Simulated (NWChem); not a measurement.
System meant: C3H5F; SMILES C1(CC1)F

Input file for NWChem:

```
start job
memory heap 200 mb stack 900 mb global 1100 mb
geometry units angstroms noautosym nocenter noautoz
  F     -0.198832    -1.461572     0.000000
  C      0.468914    -0.262900     0.000000
  C     -0.132853     0.878521    -0.761632
  C     -0.132853     0.878521     0.761632
  H      1.564033    -0.406869     0.000000
  H      0.533569     1.566299    -1.305338
  H     -1.094872     0.676504    -1.257561
  H     -1.094872     0.676504     1.257561
  H      0.533569     1.566299     1.305338
end
basis spherical
  F library def2-svp
  C library def2-svp
  H library def2-svp
end
dft
  xc m06-l
  iterations 150
end
property
  shielding 6 1 2 3 5 6 7
end
task dft property
```

End of the output:

```
 Vector   19  Occ=0.000000D+00  E= 1.040693D-01
              MO Center= -1.4D-01,  9.9D-01, -7.5D-10, r^2= 4.0D+00
   Bfn.  Coefficient  Atom+Function         Bfn.  Coefficient  Atom+Function
  ----- ------------  ---------------      ----- ------------  ---------------
    31      1.647052  3 C  s                 45     -1.647052  4 C  s
    63     -0.736399  6 H  s                 78      0.736399  9 H  s
    68     -0.638208  7 H  s                 73      0.638208  8 H  s
    36      0.556009  3 C  py                50     -0.556009  4 C  py
    37      0.434305  3 C  pz                51      0.434305  4 C  pz

 center of mass
 --------------
 x =  -0.02814287 y =  -0.18026703 z =  -0.00000000

 moments of inertia (a.u.)
 ------------------
         307.000579486277          -2.519563157293           0.000000000000
          -2.519563157293         106.415999907329          -0.000000000000
           0.000000000000          -0.000000000000         266.687623332378

     Multipole analysis of the density
     ---------------------------------

     L   x y z        total         alpha         beta         nuclear
     -   - - -        -----         -----         ----         -------
     0   0 0 0     -0.000000    -16.000000    -16.000000     32.000000

     1   1 0 0      0.252449      0.247935      0.247935     -0.243421
     1   0 1 0      0.581326      0.395126      0.395126     -0.208926
     1   0 0 1      0.000000      0.000000      0.000000      0.000000

     2   2 0 0    -16.307399    -21.188029    -21.188029     26.068658
     2   1 1 0      0.063360     -0.020030     -0.020030      0.103421
     2   1 0 1     -0.000000     -0.000000     -0.000000      0.000000
     2   0 2 0    -19.402558    -71.997542    -71.997542    124.592525
     2   0 1 1      0.000000      0.000000      0.000000      0.000000
     2   0 0 2    -17.435743    -32.879217    -32.879217     48.322691

          -----------------------------------------
          Chemical Shielding Tensors (GIAO, in ppm)
          -----------------------------------------

 ------------------------------------------------------------------------
  xm06: d2 not coded                    0
 ------------------------------------------------------------------------
 ------------------------------------------------------------------------
  current input line :
    26: task dft property
 ------------------------------------------------------------------------
 ------------------------------------------------------------------------
 This error has not yet been assigned to a category
 ------------------------------------------------------------------------
 For more information see the NWChem manual at https://nwchemgit.github.io

0: xm06: d2 not coded:Received an Error in Communication
```

Task: Find the fault in this run and fix the input.

Result: The run crashed. Cause: this functional's second derivatives, which shieldings need, aren't coded here; the fix takes a hybrid GGA instead. This input runs:
```
start job
memory heap 200 mb stack 900 mb global 1100 mb
geometry units angstroms noautosym nocenter noautoz
  F     -0.198832    -1.461572     0.000000
  C      0.468914    -0.262900     0.000000
  C     -0.132853     0.878521    -0.761632
  C     -0.132853     0.878521     0.761632
  H      1.564033    -0.406869     0.000000
  H      0.533569     1.566299    -1.305338
  H     -1.094872     0.676504    -1.257561
  H     -1.094872     0.676504     1.257561
  H      0.533569     1.566299     1.305338
end
basis spherical
  F library def2-svp
  C library def2-svp
  H library def2-svp
end
dft
  xc pbe0
  iterations 150
end
property
  shielding 6 1 2 3 5 6 7
end
task dft property
```
It converges to -216.72968 Ha (PBE0/def2-SVP, GIAO).
